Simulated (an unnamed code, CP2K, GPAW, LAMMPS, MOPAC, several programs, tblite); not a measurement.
**What each method gives for RbNaF2 (ordering on rocksalt)**

RbNaF2 as one 4-atom ordering (R-3m) on the rocksalt lattice, relaxed with r2SCAN in the unnamed code, was computed with several methods. The symmetry is R-3m (No. 166, trigonal); a = 3.574 Å, c = 18.205 Å in the conventional setting, 16.78 Å³ an atom. Na is surrounded by 6 F at 2.40 Å; Rb is surrounded by 6 F at 2.74 Å; F is surrounded by 3 Na at 2.40 Å and 3 Rb at 2.74 Å. The calculation is spin-unpolarised, and the structure need not be a phase that has been made.

```xyz
4
Lattice="1.7868 1.0316 6.0683 -1.7868 1.0316 6.0683 0.0000 -2.0632 6.0683" Properties=species:S:1:pos:R:3 pbc="T T T"
Na    1.7868    1.0316    6.0683
Rb    0.0000    0.0000    9.1024
F     0.0000    0.0000    4.8328
F     0.0000    0.0000   13.3720
```

Gaps and times are for a single point on this cell; volume and bulk modulus come from each method's own relaxation or energy curve at fixed shape, which is too stiff where a cell has free coordinates or axes. Times are rough, from shared hosts (Arm Neoverse N1), and each method has its own mesh and cell size. A double dagger marks a value from a curve with shape and coordinates held. GFN1-xTB (tblite): levels, charges or heat of formation failed a check of plausibility, so no values are given. PM6 (MOPAC), PM7 (MOPAC), GFN1-xTB (tblite) treat a cluster of cells at its zone centre, which samples few k points: where these miss a band edge, the gap comes out too large for that reason alone. Gaps from k meshes are read at a limited set of points (mesh, symmetry points, PBE's band edges), so each method's own least gap may be somewhat smaller. Force fields have no electrons; where one was fitted to this phase, its volume and modulus reflect the fit. xTB and the PM methods were fitted mostly to molecules, and can miss a solid's gap by electronvolts. Minimal bases can be far off for gaps. GLLB-SC's gap includes the derivative discontinuity. d marks a direct gap, i an indirect one (no mark: not told apart), a dash a value that wasn't computed or didn't pass its checks.

```tsv
method	kind	gap (eV)	own volume (Å³/atom)	bulk modulus (GPa)	atoms computed	processor time
ffield.eim (LAMMPS)	force field	–	–	–	4	–
light PBE (260 eV and a coarse mesh)	light plane-wave	5.88 i	–	–	4	2 s
PM6 (MOPAC)	semi-empirical	12.98	–	–	108	–
PM7 (MOPAC)	semi-empirical	3.14	–	–	108	–
GFN1-xTB (tblite)	tight binding	–	–	–	108	–
PBE	semilocal	5.85 d	17.94	33‡	4	10 s
r2SCAN	semilocal	6.59 d	16.78	40‡	4	27 s
PBE/SZV (CP2K)	small basis	3.54 d	–	–	4	–
PBE/DZVP (CP2K)	small basis	5.80 d	–	–	4	–
GLLB-SC (GPAW)	model potential	11.59	–	–	4	–
```

Against r2SCAN (6.59 eV) and with closed or daggered gaps left aside, the nearest gap at the points sampled is that of light PBE (260 eV and a coarse mesh) (-0.71 eV) and the farthest that of PM6 (MOPAC) (+6.39 eV). r2SCAN is only a yardstick of convenience: semilocal gaps usually lie below measured ones, which GLLB-SC and hybrids aim to mend.

Runs without a result: GFN2-xTB (tblite) (single point), PBE/single zeta (GPAW) (single point).

Relaxed on its own, the cell leaves this structure with ffield.eim (LAMMPS), so no volume is listed.
